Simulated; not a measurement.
# SmHf3As: one candidate of a structure search, part 3 of 3

Where does this trial cell of SmHf3As go when cell and atoms are let free?

DFT PBE, scalar-relativistic, plane waves, PAW; 4f electrons in the core of a trivalent norm-conserving potential. The steps go on from the part before.

## 4. Full relaxation

The end of the coarse run is made exact in the group found at a tolerance of 0.06 Å and reduced to its primitive cell.

Contents of input.yaml:

```yaml
crystal:
  lattice:
    - [5.0617293864, 0.0, 0.0]
    - [0.0, 5.0617293864, 0.0]
    - [0.0, 0.0, 5.0617293864]
  atoms:
    - { symbol: Sm, position: [0.0, 0.0, 0.0] }
    - { symbol: Hf, position: [0.5, 0.5, 0.0] }
    - { symbol: Hf, position: [0.0, 0.5, 0.5] }
    - { symbol: Hf, position: [0.5, 0.0, 0.5] }
    - { symbol: As, position: [0.5, 0.5, 0.5] }
basis:
  ecutwfc: 690
kpoints:
  mp_grid: { grid: [8, 8, 8] }
hamiltonian:
  xc: pbe
  pseudopotentials:
    kind: paw
    paw: { Sm: "pseudopotentials/pbe/nc/lanthanide_3plus/Sm.nc.paw" }
scf:
  occupations: { method: gaussian, width: 0.1 }
output:
  forces: true
  stress: true
  eigenvalues: true
  write_density: true
  write_potential: true
  elf: true
  volumetric_format: npy
relax:
  adjacent_minimum: "off"
  f_tol: 0.01
  max_steps: 80
  cell: { stress_tol: 0.05 }
```

Run with:

```console
dft run input.yaml --threads 1 --pin off --max-ram 2560MiB --backend cpu --events-out ev --progress --plain --runs-dir out
```

The program printed:

```text
Warning: RAYON_NUM_THREADS=1 ignored (pool sized by the plan → 1); use --threads N
Sm: read from a norm-conserving record beside PAW files; such a site has no one-centre terms, and under a hybrid no exact exchange with its core (scaled_semilocal), whatever hamiltonian.pseudopotentials.frozen_core_exchange says
Engine: dft, aarch64-unknown-linux-gnu
Pseudopotentials: kind: paw
Pseudopotential: Sm, nc, valence charge 11, recommended cutoff 680.284656 eV (normal), <dir>
Pseudopotential: Hf, paw, valence charge 26, recommended cutoff 420 eV (normal), Hf.paw
Pseudopotential: As, paw, valence charge 15, recommended cutoff 420 eV (normal), As.paw
Functional definition: PBE
  parameter kappa = 0.804
  parameter beta = 0.06672455060314922
  exchange = pbe_x(kappa = kappa, mu = beta*pi^2/3)
  correlation = pbe_c(beta = beta)
Crystal: 5 atoms, lattice volume = 129.687 Å³
Basis set: ecut = 690 eV, 5377 PW (Γ), exchange–correlation on 90×90×90 points (8 copies of the dense FFT grid, shifted against one another)
Bands: 63, of which v1, the nominal top of the filled ones, is band 52 counted from 1 (51 counted from 0)
Symmetry: 48 space group operations
Space group: Pm-3m (ITA 221), of the structure as read, at distance tolerance 5.1e-5 Å
k-points: 35 of 512
Non-local potential: Sm, projectors of the file, l = 0: 2, l = 1: 2, l = 2: 2, l = 3: 1
Non-local potential: Hf, projectors of the file, l = 0: 3, l = 1: 2, l = 2: 2, l = 3: 3
Non-local potential: As, projectors of the file, l = 0: 2, l = 1: 2, l = 2: 3, l = 3: 1
PAW form: soft (Blöchl's): semilocal exchange-correlation on the pseudo side does not see the compensation charge
PAW one-centre angular grid: Hf, 590 points (default); XC on 64 Gauss nodes
PAW one-centre angular grid: As, 590 points (default); XC on 64 Gauss nodes
Initial density: superposition of atomic densities (chi_scale 0.1, normalization cell, long waves kept (reshape's long-wave potential 0.00 eV rms))
Initial wavefunctions: pseudopotential atomic-orbital guess
Functional: x = pbe(κ = 0.804, μ = 0.2195149727645171), c = pbe(β = 0.06672455060314922)
SCF iter   1: F=—  HF=-53111.689734 eV  |F-HF|=—  |Δ(HF+E_count)|=         —  Δρ=4.18e-2  dr2=4.91e0  ethr=3.10e-3  ⟨swp⟩=5.4  Hψ=6623  notcnv=0  defer=2
preconditioner: auto → Kerker (q_TF=auto, 2.630 Å⁻¹)  [metal: Δε(μ)=0.009 eV  Ē_g=18.162 eV  σ=0.100 eV  W_gap=0.05  n_scr=32 (ndim 8)  ℏωp=31.9 eV  f_vac=0.000  D(μ)=6.68/eV (n_scr^D=80)]
SCF iter   2: F=—  HF=-53110.864441 eV  |F-HF|=—  |Δ(HF+E_count)|=   8.25e-1  Δρ=2.46e-2  dr2=1.56e0  ethr=3.10e-3  ⟨swp⟩=2.4  Hψ=4451  notcnv=0  defer=102
SCF iter   3: F=—  HF=-53110.469249 eV  |F-HF|=—  |Δ(HF+E_count)|=   3.95e-1  Δρ=7.30e-3  dr2=1.22e-1  ethr=1.50e-3  ⟨swp⟩=2.5  Hψ=4063  notcnv=0  defer=120
SCF iter   4: F=—  HF=-53110.396974 eV  |F-HF|=—  |Δ(HF+E_count)|=   7.23e-2  Δρ=2.51e-3  dr2=1.06e-2  ethr=1.17e-4  ⟨swp⟩=3.0  Hψ=5187  notcnv=0  defer=150
SCF iter   5: F=—  HF=-53110.395107 eV  |F-HF|=—  |Δ(HF+E_count)|=   1.87e-3  Δρ=1.12e-3  dr2=2.39e-3  ethr=1.02e-5  ⟨swp⟩=2.2  Hψ=3799  notcnv=0  defer=150
SCF iter   6: F=—  HF=-53110.394170 eV  |F-HF|=—  |Δ(HF+E_count)|=   9.37e-4  Δρ=5.89e-4  dr2=5.70e-4  ethr=2.30e-6  ⟨swp⟩=2.9  Hψ=4174  notcnv=0  defer=150
SCF iter   7: F=—  HF=-53110.393957 eV  |F-HF|=—  |Δ(HF+E_count)|=   2.13e-4  Δρ=1.56e-4  dr2=6.09e-5  ethr=5.48e-7  ⟨swp⟩=2.0  Hψ=3247  notcnv=0  defer=150
SCF iter   8: F=—  HF=-53110.393914 eV  |F-HF|=—  |Δ(HF+E_count)|=   4.25e-5  Δρ=7.61e-5  dr2=1.28e-5  ethr=5.85e-8  ⟨swp⟩=2.1  Hψ=3873  notcnv=0  defer=150
SCF iter   9: F=—  HF=-53110.393909 eV  |F-HF|=—  |Δ(HF+E_count)|=   5.44e-6  Δρ=2.59e-5  dr2=5.94e-7  ethr=1.23e-8  ⟨swp⟩=3.0  Hψ=3729  notcnv=0  defer=150
SCF iter  10: F=—  HF=-53110.393909 eV  |F-HF|=—  |Δ(HF+E_count)|=   2.20e-7  Δρ=6.51e-6  dr2=6.30e-8  ethr=9.62e-11  ⟨swp⟩=16.1  Hψ=17873  notcnv=0
SCF iter  11: F=-53110.393909 eV  HF=-53110.393909 eV  |F-HF|=1.04e-9  |Δ(HF+E_count)|=   6.07e-8  Δρ=1.56e-6  dr2=3.99e-9  ethr=6.06e-11  ⟨swp⟩=8.9  Hψ=14401  notcnv=0
SCF 1 converged in 11 iterations: F = -53110.393909 eV  dr2 = 3.99e-9
relax step   1: F+E_penalty+E_count = -53110.39390922 eV  Δ(F+E_penalty+E_count) = +0.000e0 eV  max|allowed force component| = 8.946e-29 eV/Å  Δτ_max = 0.0000 Å  P = +0.241 GPa  Ω = 129.687 Å³  (11 SCF iters, dr2 threshold 1.00e-7 eV, accepted)
Crystal: 5 atoms, lattice volume = 130.293 Å³
Initial density: handed on by an earlier stage of this run
Initial wavefunctions: those handed on with the density
iter 1 solved again at ethr=9.34e-8 eV; its pass at ethr=3.10e-3 eV (dr2=9.72e-5 eV) is discarded
SCF iter   1: F=—  HF=-53110.394027 eV  |F-HF|=—  |Δ(HF+E_count)|=         —  Δρ=1.65e-4  dr2=3.20e-5  ethr=9.34e-8  ⟨swp⟩=3.1  Hψ=10697  notcnv=0
preconditioner: auto → Kerker (q_TF=auto, 2.628 Å⁻¹)  [metal: Δε(μ)=0.013 eV  Ē_g=12.473 eV  σ=0.100 eV  W_gap=0.07  n_scr=32 (ndim 8)  ℏωp=26.8 eV  f_vac=0.000  D(μ)=4.33/eV (n_scr^D=26)]
SCF iter   2: F=—  HF=-53110.394026 eV  |F-HF|=—  |Δ(HF+E_count)|=   1.28e-6  Δρ=1.03e-4  dr2=1.41e-5  ethr=3.08e-8  ⟨swp⟩=1.1  Hψ=2208  notcnv=0
SCF iter   3: F=—  HF=-53110.394021 eV  |F-HF|=—  |Δ(HF+E_count)|=   4.55e-6  Δρ=1.60e-5  dr2=5.73e-7  ethr=1.36e-8  ⟨swp⟩=2.0  Hψ=3894  notcnv=0
SCF iter   4: F=—  HF=-53110.394021 eV  |F-HF|=—  |Δ(HF+E_count)|=   3.95e-7  Δρ=1.21e-5  dr2=2.24e-7  ethr=1.39e-10  ⟨swp⟩=12.4  Hψ=19661  notcnv=0
SCF iter   5: F=-53110.394020 eV  HF=-53110.394021 eV  |F-HF|=4.30e-8  |Δ(HF+E_count)|=   6.53e-8  Δρ=4.23e-6  dr2=4.19e-8  ethr=1.39e-10  ⟨swp⟩=8.1  Hψ=13894  notcnv=0
SCF 2 converged in 5 iterations: F = -53110.394020 eV  dr2 = 4.19e-8
relax step   2: F+E_penalty+E_count = -53110.39402049 eV  Δ(F+E_penalty+E_count) = -1.113e-4 eV  max|allowed force component| = 6.837e-29 eV/Å  Δτ_max = 0.0000 Å  P = -0.177 GPa  Ω = 130.293 Å³  energy of the carried Pulay correction = -6.300e-6 eV  (5 SCF iters, dr2 threshold 1.45e-7 eV, accepted)
Crystal: 5 atoms, lattice volume = 130.036 Å³
iter 1 solved again at ethr=1.61e-8 eV; its pass at ethr=3.10e-3 eV (dr2=1.68e-5 eV) is discarded
SCF iter   1: F=—  HF=-53110.394162 eV  |F-HF|=—  |Δ(HF+E_count)|=         —  Δρ=6.96e-5  dr2=5.47e-6  ethr=1.61e-8  ⟨swp⟩=3.0  Hψ=10713  notcnv=0
preconditioner: auto → Kerker (q_TF=auto, 2.629 Å⁻¹)  [metal: Δε(μ)=0.013 eV  Ē_g=12.473 eV  σ=0.100 eV  W_gap=0.07  n_scr=32 (ndim 8)  ℏωp=26.9 eV  f_vac=0.000  D(μ)=4.33/eV (n_scr^D=26)]
SCF iter   2: F=—  HF=-53110.394167 eV  |F-HF|=—  |Δ(HF+E_count)|=   4.65e-6  Δρ=4.27e-5  dr2=2.38e-6  ethr=5.26e-9  ⟨swp⟩=1.1  Hψ=2313  notcnv=0
SCF iter   3: F=—  HF=-53110.394166 eV  |F-HF|=—  |Δ(HF+E_count)|=   6.62e-7  Δρ=8.77e-6  dr2=1.39e-7  ethr=2.29e-9  ⟨swp⟩=2.0  Hψ=3884  notcnv=0
SCF iter   4: F=-53110.394166 eV  HF=-53110.394166 eV  |F-HF|=3.37e-8  |Δ(HF+E_count)|=   1.87e-7  Δρ=5.96e-6  dr2=4.83e-8  ethr=7.51e-11  ⟨swp⟩=10.6  Hψ=18250  notcnv=0
SCF 3 converged in 4 iterations: F = -53110.394166 eV  dr2 = 4.83e-8
relax step   3: F+E_penalty+E_count = -53110.39416608 eV  Δ(F+E_penalty+E_count) = -1.456e-4 eV  max|allowed force component| = 2.871e-29 eV/Å  Δτ_max = 0.0000 Å  P = -0.001 GPa  Ω = 130.036 Å³  energy of the carried Pulay correction = -3.629e-6 eV  (4 SCF iters, dr2 threshold 7.81e-8 eV, accepted)
Initial wavefunctions: pseudopotential atomic-orbital guess (no wavefunctions were taken with the density)
iter 1 solved again at ethr=6.86e-8 eV; its pass at ethr=3.10e-3 eV (dr2=7.14e-5 eV) is discarded
SCF iter   1: F=—  HF=-53110.394231 eV  |F-HF|=—  |Δ(HF+E_count)|=         —  Δρ=6.10e-6  dr2=5.02e-8  ethr=6.86e-8  ⟨swp⟩=6.1  Hψ=14973  notcnv=0
preconditioner: auto → Kerker (q_TF=auto, 2.629 Å⁻¹)  [metal: Δε(μ)=0.013 eV  Ē_g=12.474 eV  σ=0.100 eV  W_gap=0.07  n_scr=32 (ndim 8)  ℏωp=26.9 eV  f_vac=0.000  D(μ)=4.33/eV (n_scr^D=26)]
SCF iter   2: F=—  HF=-53110.394170 eV  |F-HF|=—  |Δ(HF+E_count)|=   6.09e-5  Δρ=3.04e-6  dr2=2.04e-8  ethr=4.83e-11  ⟨swp⟩=3.1  Hψ=5835  notcnv=0
SCF iter   3: F=—  HF=-53110.394170 eV  |F-HF|=—  |Δ(HF+E_count)|=  8.37e-10  Δρ=1.63e-6  dr2=6.13e-9  ethr=1.96e-11  ⟨swp⟩=2.0  Hψ=3282  notcnv=0
SCF iter   4: F=—  HF=-53110.394170 eV  |F-HF|=—  |Δ(HF+E_count)|=   1.39e-9  Δρ=9.17e-7  dr2=7.37e-10  ethr=5.90e-12  ⟨swp⟩=2.7  Hψ=4290  notcnv=0
SCF iter   5: F=—  HF=-53110.394170 eV  |F-HF|=—  |Δ(HF+E_count)|=  2.33e-10  Δρ=1.70e-7  dr2=6.47e-11  ethr=1.00e-12  ⟨swp⟩=2.1  Hψ=3857  notcnv=0
SCF iter   6: F=-53110.394170 eV  HF=-53110.394170 eV  |F-HF|=2.18e-11  |Δ(HF+E_count)|=  7.28e-12  Δρ=7.10e-8  dr2=1.06e-11  ethr=1.00e-12  ⟨swp⟩=7.3  Hψ=11495  notcnv=0
SCF 4 converged in 6 iterations: F = -53110.394170 eV  dr2 = 1.06e-11
relax step   4: F+E_penalty+E_count = -53110.39416958 eV  Δ(F+E_penalty+E_count) = -3.506e-6 eV  max|allowed force component| = 3.450e-29 eV/Å  Δτ_max = 0.0000 Å  P = -0.001 GPa  Ω = 130.036 Å³  stress off target by 7.29e-4 GPa  SCF on the basis re-selected at this cell (its energy is not comparable with the rows above)  (6 SCF iters)
basis re-selected at this cell: Δ(F+E_penalty+E_count) = -3.506e-6 eV, ΔP = +0.000 GPa vs the last step (what re-selecting the basis moved, of the pressure what is left beyond the Pulay correction that the steps carried, after the strain that the cell walked since its last selection, with what the two solves' SCF thresholds leave and, on support functions, any second-order correction that the steps lacked; it is no measure of the basis error at this ecutwfc). This SCF's stress stands 7.29e-4 GPa from its target on what of the cell is left free (relax.cell.stress_tol is 5.00e-2 GPa) and its largest allowed force component is 3.45e-29 eV/Å (relax.f_tol is 1.00e-2 eV/Å): within both
SCF converged after 6 iterations
Free energy (F): -53110.394170 eV
Harris-Foulkes:  -53110.394170 eV  (|F-HF|=2.18e-11)
Internal energy: -53110.372526 eV  (E = F + TS)
E sigma→0 (E₀):  -53110.383348 eV
Entropy (-TS):   -0.021643 eV (-4.329 meV/atom)
Fermi energy:    14.427330 eV
--- Per-component energies (eV) ---
  E_band       = -561.459036
  E_kinetic    = 1627.282289
  E_local      = -21651.177889  (includes V_loc(G=0)·N_el)
  E_nonlocal   = -4371.351471
  E_hartree    = 10194.139761
  E_xc         = -1247.805908
  E_vxc        = -1060.573015  (∫ρ·V_xc dr)
  E_paw        = -22615.692339  (= ΣΔE_a)
  E_vpaw       = 4506.081762  (= ΣTr[D̂ρ^β])
  E_aug_tail   = -0.000003  (compensation charges beyond the density's cutoff)
  E_ewald      = -15045.766968
  E_smearing   = -0.021643  (= −TS)
  E_closure    = 0.000000  (closes the sum)
  Σ components = -53110.394170   (vs F -53110.394170, Δ=0.00e0)
--- Forces (eV/Å), atoms counted from 1 ---
  atom   1  Sm     0.00000000     0.00000000    -0.00000000
  atom   2  Hf    -0.00000000    -0.00000000     0.00000000
  atom   3  Hf    -0.00000000     0.00000000     0.00000000
  atom   4  Hf    -0.00000000     0.00000000    -0.00000000
  atom   5  As    -0.00000000     0.00000000    -0.00000000
  max |Σ_I F_I| component: 6.84e-29 eV/Å
--- Stress (GPa, compression-positive) ---
       -0.000729      -0.000000      -0.000000
       -0.000000      -0.000729      -0.000000
       -0.000000      -0.000000      -0.000729
  P = ⅓ Tr σ = -0.0007 GPa (-0.007 kbar)
--- Band table (eV; the first three rows and the last of 35) ---
  k-point 0: bands = ["-47.8449", "-47.8334", "-47.8334", "-26.4198", "-20.8541", "-20.8541", "-20.8067", "-20.8067", "-20.8067", "-16.5832", "-16.5832", "-16.5832", "-16.4867", "-16.4867", "-16.4867", "-16.4110", "-16.4110", "-16.4110", "-5.8018", "-5.8018", "-5.8018", "1.9517", "2.1034", "2.1034", "2.1034", "2.1088", "2.1088", "2.1088", "2.1759", "2.1871", "2.1871", "2.1871", "2.1949", "2.1949", "2.2187", "2.2187", "2.2187", "2.2388", "2.2388", "2.2388", "2.2409", "2.2409", "2.2409", "10.1508", "12.1496", "12.1496", "12.1496", "12.2876", "12.2876", "12.8514", "12.8514", "12.8514", "15.5194", "15.5194", "15.5194", "16.4004", "16.4004", "18.6551", "18.7436", "18.7436", "18.8032", "18.8032", "18.8032"]
  k-point 1: bands = ["-47.8445", "-47.8338", "-47.8334", "-26.4198", "-20.8572", "-20.8541", "-20.8069", "-20.8069", "-20.8067", "-16.5795", "-16.5795", "-16.5757", "-16.4875", "-16.4875", "-16.4869", "-16.4157", "-16.4137", "-16.4137", "-5.8055", "-5.8023", "-5.8023", "1.9917", "2.1032", "2.1036", "2.1036", "2.1085", "2.1085", "2.1088", "2.1765", "2.1871", "2.1871", "2.1871", "2.1942", "2.1949", "2.2195", "2.2195", "2.2219", "2.2384", "2.2384", "2.2386", "2.2407", "2.2407", "2.2730", "10.1902", "11.5717", "11.9636", "11.9636", "12.4032", "12.5824", "12.9130", "13.0875", "13.0875", "15.3819", "15.5932", "15.5932", "16.3968", "16.4201", "18.3250", "18.3250", "18.3329", "18.4541", "18.7383", "18.7961"]
  k-point 2: bands = ["-47.8434", "-47.8348", "-47.8334", "-26.4198", "-20.8645", "-20.8541", "-20.8072", "-20.8072", "-20.8067", "-16.5695", "-16.5695", "-16.5553", "-16.4903", "-16.4903", "-16.4875", "-16.4290", "-16.4204", "-16.4204", "-5.8145", "-5.8034", "-5.8034", "2.0524", "2.1028", "2.1041", "2.1041", "2.1079", "2.1079", "2.1087", "2.1782", "2.1872", "2.1872", "2.1872", "2.1924", "2.1949", "2.2215", "2.2215", "2.2230", "2.2370", "2.2370", "2.2381", "2.2406", "2.2406", "2.4061", "9.9752", "11.2037", "11.6920", "11.6920", "12.7312", "12.7606", "13.0890", "13.4943", "13.4943", "15.0345", "15.7976", "15.7976", "15.9671", "16.4653", "17.3694", "17.6278", "17.6278", "17.8623", "18.4063", "18.4063"]
  k-point 34: bands = ["-47.8370", "-47.8370", "-47.8370", "-26.4191", "-20.8846", "-20.8846", "-20.8084", "-20.8084", "-20.8084", "-16.6855", "-16.5629", "-16.5629", "-16.5629", "-16.4346", "-16.4346", "-16.4346", "-16.3469", "-16.3469", "-5.8126", "-5.8126", "-5.8126", "2.0883", "2.1024", "2.1024", "2.1024", "2.1091", "2.1091", "2.1091", "2.1801", "2.1801", "2.1880", "2.1880", "2.1880", "2.2039", "2.2222", "2.2222", "2.2222", "2.2462", "2.2462", "2.2462", "2.2499", "2.2499", "3.9722", "8.7919", "8.7919", "8.7919", "12.6631", "13.6636", "13.6636", "13.6636", "14.7174", "14.7174", "14.7174", "15.3146", "15.3146", "15.3146", "15.8725", "15.8725", "18.3983", "18.3983", "18.3983", "18.5302", "18.5302"]
--- Relaxed structure (3 steps of the walk, 3 accepted, 1 SCFs on fresh bases) ---
  F+E_penalty+E_count = -53110.39416958 eV   max|allowed force component| = 3.450e-29 eV/Å   (the final SCF, on the basis selected at the relaxed cell)
  cell:  # Å, volume = 130.0359 Å³
    - [5.066262954956353, -6.821001886371461e-35, -6.419766481290786e-35]
    - [-6.419766481290786e-35, 5.066262954956353, 0.0]
    - [-9.62964972193618e-35, 0.0, 5.066262954956353]
  atoms:
    - { symbol: Sm, position: [-1.0542702859778253e-35, 2.4461745944364683e-36, 4.966663353777168e-37] }
    - { symbol: Hf, position: [0.5, 0.5, -1.4738976034744322e-37] }
    - { symbol: Hf, position: [2.1402479490422836e-36, 0.5, 0.5] }
    - { symbol: Hf, position: [0.5, -6.502489427260152e-37, 0.5] }
    - { symbol: As, position: [0.5, 0.5, 0.5] }
```

Run time: 2.3 min. Hardware: 1 thread of Arm Neoverse V2, shared host; peak memory 0.73 GiB.

Relaxation path:

| step | E - E(step 1) (eV/cell) | largest force component (eV/Å) | pressure (GPa) | volume (Å³) |
| --- | --- | --- | --- | --- |
| 1 | 0.0000 | 0.0000 | 0.24 | 129.69 |
| 2 | -0.0001 | 0.0000 | -0.18 | 130.29 |
| 3 | -0.0003 | 0.0000 | 0.00 | 130.04 |
| 4 | -0.0003 | 0.0000 | 0.00 | 130.04 |

Step 1 is the start. Step 4 repeats the geometry before it on a plane-wave basis chosen anew for that cell, so its energy need not be comparable with the rows above.

|  | before | after | change |
| --- | --- | --- | --- |
| a (Å) | 5.062 | 5.066 | +0.1 % |
| b (Å) | 5.062 | 5.066 | +0.1 % |
| c (Å) | 5.062 | 5.066 | +0.1 % |
| volume (Å³/atom) | 25.94 | 26.01 | +0.3 % |
| shortest distance (Å) | 2.531 | 2.533 | +0.1 % |
| space group (0.01 Å) | Pm-3m | Pm-3m | same |

Forces and stress were held to the start's 48 operations: a distortion of lower symmetry was not tested.

Density in a lattice plane of the grid's cell (edges 5.07 and 5.07 Å, at 0.500 of the third edge), which holds Hf and As.

Ten even steps from '0' (0.08 e/Å³) to '9' (35.47 e/Å³):
```
000000000136763100000000
000000000012321000000000
000000000000000000000000
000000000000000000000000
000000000000000000000000
000000000000000000000000
000000000000000000000000
321000000001110000000012
763100000014641000000136
984100000026962000000148
763100000014641000000136
321000000001110000000012
000000000000000000000000
000000000000000000000000
000000000000000000000000
000000000000000000000000
000000000000000000000000
000000000012321000000000
000000000136763100000000
000000000148984100000000
```
Columns run along the first of these edges and rows up along the second, over one cell in 24 and 20 even steps from the bottom left corner. Atoms in the plane (fractional): Hf at (0.50, 1.00), Hf at (0.00, 0.50), As at (0.50, 0.50).

ELF in the same plane.

Ten even steps from ' ' (0.13) to '@' (0.84):
```
******++--..  ..==%%@@@@@@@@@@%%==..  ..--++****
++++++++==::    ::++%%@@@@@@%%++::    ::==++++++
==========::..    ..==**##**==..    ..::========
....::::--::::..      ..::..      ..::::--::::..
        ..::::----::::::::::::::----::::..      
::..      ..--==******************==--..      ..
##**==::    --++########**########++--    ::==**
@@@@%%++::  ::++##**++==--==++**##++::  ::++%%@@
@@@@@@%%==..::++##**--..  ..--**##++::..==%%@@@@
%%@@@@%%++..::**##++..  ..  ..++##**::..++%%@@@@
@@@@@@%%==..::++##**--..  ..--**##++::..==%%@@@@
@@@@%%++::  ::++##**++==--==++**##++::  ::++%%@@
##**==::    --++########**########++--    ::==**
::..      ..--==******************==--..      ..
        ..::::----::::::::::::::----::::..      
....::::--::::..      ..::..      ..::::--::::..
==========::..    ..==**##**==..    ..::========
++++++++==::    ::++%%@@@@@@%%++::    ::==++++++
******++--..  ..==%%@@@@@@@@@@%%==..  ..--++****
******++--..  ..++%%@@@@%%@@@@%%++..  ..--++****
```
Columns run along the first of these edges and rows up along the second, over one cell in 24 and 20 even steps from the bottom left corner. Atoms in the plane (fractional): Hf at (0.50, 1.00), Hf at (0.00, 0.50), As at (0.50, 0.50).

Both are smooth fields of the valence electrons: close to the nuclei they are not physical.

Maxima of ELF outside the ion cores: 0.66 beside As, off the lines to its neighbours, 1.1 Å from As; 0.57 between the atoms, 2.5 Å from Hf.

## 5. The same system, input altered

Contents of input.yaml:

```yaml
crystal:
  lattice:
    - [5.066262955, 0.0, 0.0]
    - [0.0, 5.066262955, 0.0]
    - [0.0, 0.0, 5.066262955]
  atoms:
    - { symbol: Sm, position: [0.0, 0.0, 0.0] }
    - { symbol: Hf, position: [0.5, 0.5, 0.0] }
    - { symbol: Hf, position: [0.0, 0.5, 0.5] }
    - { symbol: Hf, position: [0.5, 0.0, 0.5] }
    - { symbol: As, position: [0.5, 0.5, 0.5] }
kpoints:
  mp_grid: { grid: [8, 8, 8] }
hamiltonian:
  xc: pbe
  pseudopotentials:
    kind: paw
    paw: { Sm: "pseudopotentials/pbe/nc/lanthanide_3plus/Sm.nc.paw" }
  hubbard: { sites: [{ species: Sm, l: f, u_eff: 1.0 }], double_counting: fll }
scf:
  occupations: { method: gaussian, width: 0.1 }
output:
  forces: true
  eigenvalues: true
  stress: true
accuracy: high
```

Run with:

```console
dft run input.yaml --threads 1 --pin off --max-ram 2560MiB --backend cpu --events-out ev --progress --plain --runs-dir out
```

The program printed:

```text
Error: inconsistent input (hamiltonian.hubbard.sites[].l, hamiltonian.hubbard.sites[].shell): hamiltonian.hubbard: the Sm pseudopotential carries no l=3 pseudo-atomic shell — pick an l its table provides
```

Run time: 0.12 s. Hardware: 1 thread of Arm Neoverse V2, shared host; peak memory 0.08 GiB.

## 6. Why it ended so

Nothing was computed: the input was turned down at the start. Its message: «inconsistent input (hamiltonian.hubbard.sites[].l, hamiltonian.hubbard.sites[].shell): hamiltonian.hubbard: the Sm pseudopotential carries no l=3 pseudo-atomic shell — pick an l its table provides»

In the input, hamiltonian.hubbard.sites is [{species: Sm, l: f, u_eff: 1.0}]. There is no such shell to put a U on.

Fix: delete hamiltonian.hubbard.sites.

## 7. Summary of results

This closing draws on all 3 parts. Changes of volume or cell count from the first structure of part 1.

| quantity | value |
| --- | --- |
| symmetry at the end (tolerance 0.05 Å) | space group Pm-3m (No. 221) |
| conventional cell | a = 5.066 Å, b = 5.066 Å, c = 5.066 Å, α = 90.00°, β = 90.00°, γ = 90.00° |
| volume | 26.01 Å³/atom |
| energy over the elements | +0.01 eV/atom |
| gap on the mesh | none (metal) |

The space group Pm-3m (No. 221) is kept, and the volume per atom grows by 42.4 % from the first guess. The formation energy of this structure is too near zero to say whether it is bound against the elements. No finished test with a distortion of lower symmetry is shown, so the end may be a saddle point. Spin-orbit coupling is left out for Hf, Sm. The lanthanide's 4f electrons sit in the core of its potential, so it is trivalent by construction and shows no f bands or moments.
